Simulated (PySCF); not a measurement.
# From one method to the next for SrCl⁺, part 2 of 2

PySCF 2.14.0; each run moves one setting of the base script, with the edits that it forces. Earlier steps stand in the parts before.

### 7 CASCI

Edit 5 changes step after the SCF: mp2 → casci; active space: none → 6 electrons in 8 orbitals.

File input.py:

```python
from pyscf import gto, scf, mcscf

mol = gto.M(
    atom='Sr 0 0 0; Cl 0 0 2.585',
    basis='crenbl',
    ecp={'Sr': 'crenbl', 'Cl': 'crenbl'},
    charge=1,
    spin=0,
    verbose=4,
)
mf = scf.RHF(mol)
mf.kernel()
mc = mcscf.CASCI(mf, 8, 6)
mc.kernel()
mc.analyze()
mf.dip_moment()
print('orbital energies (hartree):', mf.mo_energy[..., max(0, mol.nelec[1]-3):mol.nelec[0]+3].round(4))
```

Launch:

```sh
$ OMP_NUM_THREADS=1 python input.py
```

Standard output:

```text
[... 36 set-up lines left out, the same as in an earlier log ...]
init E= -21.273093405359
  HOMO = -0.510112376627194  LUMO = -0.192175781340527  gap/eV = 8.65150
cycle= 1 E= -44.8507536535234  delta_E= -23.6  |g|= 0.838  |ddm|= 11.3
  HOMO = -0.490801038426099  LUMO = -0.215631300708232  gap/eV = 7.48775
cycle= 2 E= -44.8847669377311  delta_E= -0.034  |g|= 0.061  |ddm|= 0.491
  HOMO = -0.530921057329073  LUMO = -0.21138928086416  gap/eV = 8.69490
cycle= 3 E= -44.8854917353084  delta_E= -0.000725  |g|= 0.0135  |ddm|= 0.113
  HOMO = -0.521408170131791  LUMO = -0.211313460522124  gap/eV = 8.43811
cycle= 4 E= -44.8855609059266  delta_E= -6.92e-05  |g|= 0.0024  |ddm|= 0.0234
  HOMO = -0.522203504969328  LUMO = -0.211129586495538  gap/eV = 8.46475
cycle= 5 E= -44.8855662248149  delta_E= -5.32e-06  |g|= 0.000463  |ddm|= 0.00868
  HOMO = -0.522071433131881  LUMO = -0.211130971201873  gap/eV = 8.46112
cycle= 6 E= -44.8855666201228  delta_E= -3.95e-07  |g|= 0.000158  |ddm|= 0.0028
  HOMO = -0.522023116196205  LUMO = -0.211150560317767  gap/eV = 8.45927
cycle= 7 E= -44.885566667179  delta_E= -4.71e-08  |g|= 2.36e-05  |ddm|= 0.0014
  HOMO = -0.522014976970576  LUMO = -0.211152398895735  gap/eV = 8.45900
cycle= 8 E= -44.8855666678912  delta_E= -7.12e-10  |g|= 4.03e-06  |ddm|= 0.000141
  HOMO = -0.522014140178264  LUMO = -0.211152705796537  gap/eV = 8.45897
Extra cycle  E= -44.8855666679097  delta_E= -1.85e-11  |g|= 1.51e-06  |ddm|= 1.35e-05
converged SCF energy = -44.8855666679097

******** <class 'pyscf.mcscf.casci.CASCI'> ********
CAS (3e+3e, 8o), ncore = 5, nvir = 23
natorb = False
canonicalization = True
sorting_mo_energy = False
******** <class 'pyscf.fci.direct_spin1.FCISolver'> ********
max. cycles = 200
conv_tol = 1e-08
davidson only = False
linear dependence = 1e-12
level shift = 0.001
max iter space = 12
nroots = 1
pspace_size = 400
spin = None
Density matrix diagonal elements [1.99763516e+00 1.99895098e+00 1.99895098e+00 1.85531835e-03
 1.00304975e-03 1.00304975e-03 5.52893068e-04 4.85723797e-05]
CASCI converged
CASCI E = -44.8868493820297  E(CI) = -9.80187464904287  S^2 = 0.0000000
Natural occ [1.99902569e+00 1.99902569e+00 1.99799030e+00 2.02657614e-03
 9.28333672e-04 9.28333671e-04 7.45931306e-05 4.79793324e-07]
Natural orbital (expansion on meta-Lowdin AOs) in CAS space
               #1        #2        #3        #4        #5
0 Sr 4s         -0.00000   0.00000  -0.00206  -0.00162   0.00000
0 Sr 5s          0.00000  -0.00000   0.28392  -0.88775   0.00000
0 Sr 6s         -0.00000   0.00000  -0.16176   0.13933   0.00000
0 Sr 7s         -0.00000   0.00000  -0.04778   0.03295  -0.00000
0 Sr 8s          0.00000  -0.00000   0.04861  -0.07988   0.00000
0 Sr 4px        -0.00000   0.00000  -0.01043   0.00516  -0.00000
0 Sr 4py        -0.00105  -0.02008  -0.00000   0.00000  -0.00221
0 Sr 4pz        -0.02008   0.00105   0.00000  -0.00000  -0.06130
0 Sr 5px        -0.00000   0.00000  -0.03646   0.09508   0.00000
0 Sr 5py        -0.00157  -0.03000  -0.00000  -0.00000   0.00078
0 Sr 5pz         0.01440  -0.00075  -0.00000  -0.00000  -0.01975
0 Sr 6px        -0.00000   0.00000  -0.07190  -0.08826  -0.00000
0 Sr 6py         0.00488   0.09314   0.00000  -0.00000   0.03518
0 Sr 6pz        -0.17235   0.00902   0.00000  -0.00000  -0.96449
0 Sr 7px        -0.00000   0.00000  -0.08351   0.00630   0.00000
0 Sr 7py        -0.00054  -0.01025  -0.00000   0.00000   0.00574
0 Sr 7pz         0.00944  -0.00049  -0.00000   0.00000  -0.15895
0 Sr 8px        -0.00000   0.00000  -0.15244  -0.24898  -0.00000
0 Sr 8py         0.00075   0.01431  -0.00000  -0.00000  -0.00313
0 Sr 8pz        -0.04004   0.00210   0.00000  -0.00000   0.08995
1 Cl 3s          0.00000  -0.00000   0.15113  -0.11941   0.00000
1 Cl 4s          0.00000  -0.00000   0.04057  -0.06634   0.00000
1 Cl 5s         -0.00000   0.00000  -0.04447   0.05243   0.00000
1 Cl 6s          0.00000  -0.00000   0.00697   0.00299   0.00000
1 Cl 3px         0.20683  -0.01083  -0.00000  -0.00000  -0.03907
1 Cl 3py         0.00000  -0.00000   0.20031   0.05354  -0.00000
1 Cl 3pz         0.05078   0.96971   0.00000   0.00000  -0.00308
1 Cl 4px         0.95505  -0.05001  -0.00000  -0.00000  -0.16381
1 Cl 4py        -0.00000   0.00000  -0.88275  -0.28342   0.00000
1 Cl 4pz        -0.00475  -0.09063  -0.00000  -0.00000   0.00250
1 Cl 5px         0.00959  -0.00050   0.00000   0.00000   0.04693
1 Cl 5py        -0.00000   0.00000  -0.03283   0.01602  -0.00000
1 Cl 5pz         0.00983   0.18772   0.00000  -0.00000  -0.00005
1 Cl 6px        -0.10132   0.00531   0.00000  -0.00000  -0.01982
1 Cl 6py         0.00000  -0.00000   0.06923   0.03541  -0.00000
1 Cl 6pz        -0.00296  -0.05650  -0.00000   0.00000  -0.00049
               #6        #7        #8
0 Sr 4s          0.00000   0.00202   0.00372
0 Sr 5s         -0.00000  -0.03282  -0.28265
0 Sr 6s         -0.00000  -0.35640  -0.72469
0 Sr 7s         -0.00000  -0.09645  -0.15950
0 Sr 8s          0.00000   0.04187   0.08091
0 Sr 4px         0.00000  -0.01209  -0.00229
0 Sr 4py        -0.06130  -0.00000  -0.00000
0 Sr 4pz         0.00221  -0.00000   0.00000
0 Sr 5px        -0.00000   0.00211  -0.26481
0 Sr 5py         0.02170   0.00000   0.00000
0 Sr 5pz         0.00071  -0.00000   0.00000
0 Sr 6px         0.00000  -0.01883   0.07334
0 Sr 6py         0.97437   0.00000  -0.00000
0 Sr 6pz         0.03483   0.00000  -0.00000
0 Sr 7px        -0.00000   0.91303  -0.28981
0 Sr 7py         0.15906  -0.00000  -0.00000
0 Sr 7pz         0.00574   0.00000  -0.00000
0 Sr 8px         0.00000  -0.03132   0.44569
0 Sr 8py        -0.08672   0.00000   0.00000
0 Sr 8pz        -0.00325  -0.00000   0.00000
1 Cl 3s         -0.00000  -0.01915  -0.03266
1 Cl 4s         -0.00000   0.02976  -0.04737
1 Cl 5s         -0.00000   0.09819  -0.00921
1 Cl 6s         -0.00000   0.11796  -0.03144
1 Cl 3px         0.00141   0.00000  -0.00000
1 Cl 3py         0.00000   0.00399  -0.00155
1 Cl 3pz        -0.08529  -0.00000   0.00000
1 Cl 4px         0.00591   0.00000   0.00000
1 Cl 4py        -0.00000  -0.02220   0.00313
1 Cl 4pz         0.06918  -0.00000   0.00000
1 Cl 5px        -0.00169  -0.00000   0.00000
1 Cl 5py         0.00000  -0.01790   0.01395
1 Cl 5pz        -0.00129  -0.00000   0.00000
1 Cl 6px         0.00072   0.00000  -0.00000
1 Cl 6py         0.00000  -0.00947   0.01448
1 Cl 6pz        -0.01347   0.00000  -0.00000
<mo_coeff-mcscf|mo_coeff-hf>  1      1        0.99999975
<mo_coeff-mcscf|mo_coeff-hf>  2      2        0.99998848
<mo_coeff-mcscf|mo_coeff-hf>  3      3        0.90759563
<mo_coeff-mcscf|mo_coeff-hf>  3      4       -0.41984542
<mo_coeff-mcscf|mo_coeff-hf>  4      3        0.41984542
<mo_coeff-mcscf|mo_coeff-hf>  4      4        0.90759563
<mo_coeff-mcscf|mo_coeff-hf>  5      5        0.99998872
<mo_coeff-mcscf|mo_coeff-hf>  6      6        1.00000000
<mo_coeff-mcscf|mo_coeff-hf>  7      7        1.00000000
<mo_coeff-mcscf|mo_coeff-hf>  8      8        1.00000000
<mo_coeff-mcscf|mo_coeff-hf>  9      9        1.00000000
<mo_coeff-mcscf|mo_coeff-hf>  10     10       1.00000000
<mo_coeff-mcscf|mo_coeff-hf>  11     11       1.00000000
<mo_coeff-mcscf|mo_coeff-hf>  12     12       1.00000000
<mo_coeff-mcscf|mo_coeff-hf>  13     13       1.00000000
<mo_coeff-mcscf|mo_coeff-hf>  14     14       0.98957042
<mo_coeff-mcscf|mo_coeff-hf>  15     15       0.98957042
<mo_coeff-mcscf|mo_coeff-hf>  16     16       0.99999960
<mo_coeff-mcscf|mo_coeff-hf>  17     17       0.99995183
<mo_coeff-mcscf|mo_coeff-hf>  18     18       0.99984936
<mo_coeff-mcscf|mo_coeff-hf>  19     19       0.99984936
<mo_coeff-mcscf|mo_coeff-hf>  20     20       0.99964658
<mo_coeff-mcscf|mo_coeff-hf>  21     21       0.92169230
<mo_coeff-mcscf|mo_coeff-hf>  22     22       0.92169230
<mo_coeff-mcscf|mo_coeff-hf>  23     23       0.99967853
<mo_coeff-mcscf|mo_coeff-hf>  24     24       0.99999556
<mo_coeff-mcscf|mo_coeff-hf>  25     25       0.97161210
<mo_coeff-mcscf|mo_coeff-hf>  26     26       0.97161210
<mo_coeff-mcscf|mo_coeff-hf>  27     27       0.99999996
<mo_coeff-mcscf|mo_coeff-hf>  28     28       0.99999976
<mo_coeff-mcscf|mo_coeff-hf>  29     29       0.50547032
<mo_coeff-mcscf|mo_coeff-hf>  29     30       0.86284399
<mo_coeff-mcscf|mo_coeff-hf>  30     29       0.86284399
<mo_coeff-mcscf|mo_coeff-hf>  30     30      -0.50547032
<mo_coeff-mcscf|mo_coeff-hf>  31     31       0.99999980
<mo_coeff-mcscf|mo_coeff-hf>  32     32       1.00000000
<mo_coeff-mcscf|mo_coeff-hf>  33     33       0.98040206
<mo_coeff-mcscf|mo_coeff-hf>  34     34       0.98040206
<mo_coeff-mcscf|mo_coeff-hf>  35     35       1.00000000
<mo_coeff-mcscf|mo_coeff-hf>  36     36       1.00000000
** Largest CI components **
  [alpha occ-orbitals] [beta occ-orbitals]            CI coefficient
  [0 1 2]              [0 1 2]                         0.998752158674
 ** Mulliken pop on meta-lowdin orthogonal AOs  **
 ** Mulliken pop  **
pop of  0 Sr 4s           1.95361
pop of  0 Sr 5s           0.23126
pop of  0 Sr 6s           0.05416
pop of  0 Sr 7s           0.00695
pop of  0 Sr 8s           0.04797
pop of  0 Sr 4px          0.00921
pop of  0 Sr 4py          0.19844
pop of  0 Sr 4pz          0.19844
pop of  0 Sr 5px          0.11181
pop of  0 Sr 5py          1.79344
pop of  0 Sr 5pz          1.79382
pop of  0 Sr 6px          1.83242
pop of  0 Sr 6py          0.01828
pop of  0 Sr 6pz          0.06045
pop of  0 Sr 7px          0.02122
pop of  0 Sr 7py          0.00305
pop of  0 Sr 7pz          0.00301
pop of  0 Sr 8px          0.04738
pop of  0 Sr 8py          0.00464
pop of  0 Sr 8pz          0.00730
pop of  1 Cl 3s           1.82425
pop of  1 Cl 4s           0.03358
pop of  1 Cl 5s           0.10278
pop of  1 Cl 6s           0.00923
pop of  1 Cl 3px          0.08575
pop of  1 Cl 3py          0.08124
pop of  1 Cl 3pz          1.88722
pop of  1 Cl 4px          1.82915
pop of  1 Cl 4py          1.59659
pop of  1 Cl 4pz          0.01717
pop of  1 Cl 5px          0.00099
pop of  1 Cl 5py          0.01776
pop of  1 Cl 5pz          0.07114
pop of  1 Cl 6px          0.02103
pop of  1 Cl 6py          0.01866
pop of  1 Cl 6pz          0.00658
 ** Mulliken atomic charges  **
charge of    0Sr =      1.60314
charge of    1Cl =     -0.60314
Mulliken spin population analysis on meta-Lowdin AOs:
 ** Mulliken pop on meta-lowdin orthogonal AOs  **
 ** Mulliken pop  **
pop of  0 Sr 4s          -0.00000
pop of  0 Sr 5s           0.00000
pop of  0 Sr 6s          -0.00000
pop of  0 Sr 7s          -0.00000
pop of  0 Sr 8s          -0.00000
pop of  0 Sr 4px         -0.00000
pop of  0 Sr 4py          0.00000
pop of  0 Sr 4pz         -0.00000
pop of  0 Sr 5px         -0.00000
pop of  0 Sr 5py          0.00000
pop of  0 Sr 5pz         -0.00000
pop of  0 Sr 6px         -0.00000
pop of  0 Sr 6py         -0.00000
pop of  0 Sr 6pz          0.00000
pop of  0 Sr 7px         -0.00000
pop of  0 Sr 7py          0.00000
pop of  0 Sr 7pz         -0.00000
pop of  0 Sr 8px         -0.00000
pop of  0 Sr 8py         -0.00000
pop of  0 Sr 8pz         -0.00000
pop of  1 Cl 3s           0.00000
pop of  1 Cl 4s           0.00000
pop of  1 Cl 5s          -0.00000
pop of  1 Cl 6s          -0.00000
pop of  1 Cl 3px          0.00000
pop of  1 Cl 3py         -0.00000
pop of  1 Cl 3pz          0.00000
pop of  1 Cl 4px          0.00000
pop of  1 Cl 4py         -0.00000
pop of  1 Cl 4pz          0.00000
pop of  1 Cl 5px         -0.00000
pop of  1 Cl 5py         -0.00000
pop of  1 Cl 5pz          0.00000
pop of  1 Cl 6px          0.00000
pop of  1 Cl 6py         -0.00000
pop of  1 Cl 6pz          0.00000
 ** Mulliken atomic charges  **
charge of    0Sr =     10.00000
charge of    1Cl =      7.00000
spop of 0 Sr 4s        -0.00000
spop of 0 Sr 5s         0.00000
spop of 0 Sr 6s        -0.00000
spop of 0 Sr 7s        -0.00000
spop of 0 Sr 8s        -0.00000
spop of 0 Sr 4px       -0.00000
spop of 0 Sr 4py        0.00000
spop of 0 Sr 4pz       -0.00000
spop of 0 Sr 5px       -0.00000
spop of 0 Sr 5py        0.00000
spop of 0 Sr 5pz       -0.00000
spop of 0 Sr 6px       -0.00000
spop of 0 Sr 6py       -0.00000
spop of 0 Sr 6pz        0.00000
spop of 0 Sr 7px       -0.00000
spop of 0 Sr 7py        0.00000
spop of 0 Sr 7pz       -0.00000
spop of 0 Sr 8px       -0.00000
spop of 0 Sr 8py       -0.00000
spop of 0 Sr 8pz       -0.00000
spop of 1 Cl 3s         0.00000
spop of 1 Cl 4s         0.00000
spop of 1 Cl 5s        -0.00000
spop of 1 Cl 6s        -0.00000
spop of 1 Cl 3px        0.00000
spop of 1 Cl 3py       -0.00000
spop of 1 Cl 3pz        0.00000
spop of 1 Cl 4px        0.00000
spop of 1 Cl 4py       -0.00000
spop of 1 Cl 4pz        0.00000
spop of 1 Cl 5px       -0.00000
spop of 1 Cl 5py       -0.00000
spop of 1 Cl 5pz        0.00000
spop of 1 Cl 6px        0.00000
spop of 1 Cl 6py       -0.00000
spop of 1 Cl 6pz        0.00000
Mulliken atomic spins:
spin of  0Sr =      0.00000
spin of  1Cl =      0.00000

WARN: System has nonzero charge 1; the dipole moment is origin-dependent.
Location of origin: [0. 0. 0.]

Dipole moment(X, Y, Z, Debye): -0.00000, -0.00000, -10.48093
orbital energies (hartree): [-0.5343 -0.522  -0.522  -0.2112 -0.1214 -0.1214]
```

It took 1.1 s on 1 thread of Arm Neoverse V2, shared host.

Result: E(SCF) = -44.885567 Eh (no change), 8 cycles, E(CAS) − E(SCF) = -0.00128 Eh.

Natural occupations of the active orbitals: 2.00, 2.00, 2.00, 0.00, 0.00, 0.00, 0.00, 0.00. All lie within 0.1 of a whole number.

### 8 SCF alone

Edit 6 changes step after the SCF: mp2 → none.

File input.py:

```python
from pyscf import gto, scf

mol = gto.M(
    atom='Sr 0 0 0; Cl 0 0 2.585',
    basis='crenbl',
    ecp={'Sr': 'crenbl', 'Cl': 'crenbl'},
    charge=1,
    spin=0,
    verbose=4,
)
mf = scf.RHF(mol)
mf.kernel()
mf.dip_moment()
print('orbital energies (hartree):', mf.mo_energy[..., max(0, mol.nelec[1]-3):mol.nelec[0]+3].round(4))
```

Launch:

```sh
$ OMP_NUM_THREADS=1 python input.py
```

Standard output (excerpt; [...] marks lines left out):

```text
[lines on the frontier levels of each cycle are left out]
[... 36 set-up lines left out, the same as in an earlier log ...]
init E= -21.273093405359
cycle= 1 E= -44.8507536535234  delta_E= -23.6  |g|= 0.838  |ddm|= 11.3
cycle= 2 E= -44.8847669377311  delta_E= -0.034  |g|= 0.061  |ddm|= 0.491
cycle= 3 E= -44.8854917353084  delta_E= -0.000725  |g|= 0.0135  |ddm|= 0.113
cycle= 4 E= -44.8855609059266  delta_E= -6.92e-05  |g|= 0.0024  |ddm|= 0.0234
cycle= 5 E= -44.8855662248149  delta_E= -5.32e-06  |g|= 0.000463  |ddm|= 0.00868
cycle= 6 E= -44.8855666201228  delta_E= -3.95e-07  |g|= 0.000158  |ddm|= 0.0028
cycle= 7 E= -44.885566667179  delta_E= -4.71e-08  |g|= 2.36e-05  |ddm|= 0.0014
cycle= 8 E= -44.8855666678912  delta_E= -7.12e-10  |g|= 4.03e-06  |ddm|= 0.000141
Extra cycle  E= -44.8855666679097  delta_E= -1.85e-11  |g|= 1.51e-06  |ddm|= 1.35e-05
converged SCF energy = -44.8855666679097

WARN: System has nonzero charge 1; the dipole moment is origin-dependent.
Location of origin: [0. 0. 0.]

Dipole moment(X, Y, Z, Debye): -0.00000, -0.00000, -10.48093
orbital energies (hartree): [-0.5343 -0.522  -0.522  -0.2112 -0.1214 -0.1214]
```

It took 0.73 s on 1 thread of Arm Neoverse V2, shared host.

This run: E(SCF) = -44.885567 Eh (no change), 8 cycles.

### 9 Comparison

This closing draws on all 2 parts.

```csv
run,E(SCF) (hartree),from base (eV),cycles,gap (eV),after the SCF
base,-44.885567,0,8,8.46,MP2 correlation -1.763 eV
polarisability,-44.885567,0.0000,8,8.46,n/a
population analysis,-44.885567,0.0000,8,8.46,n/a
x3lyp (RKS),-45.381606,not comparable,9,3.14,n/a
TDA,-44.885567,0.0000,8,8.46,lowest root found 4.34 eV
CASCI,-44.885567,0.0000,8,8.46,CASCI correlation -0.035 eV
SCF alone,-44.885567,0.0000,8,8.46,n/a
```

Wall time on 1 thread of Arm Neoverse V2, shared host, start-up included: base 0.87 s; polarisability 0.69 s; population analysis 0.57 s; x3lyp (RKS) 1.3 s; TDA 0.83 s; CASCI 1.1 s; SCF alone 0.73 s.

Total energies of different functionals can't be compared with each other; differences within one functional can.
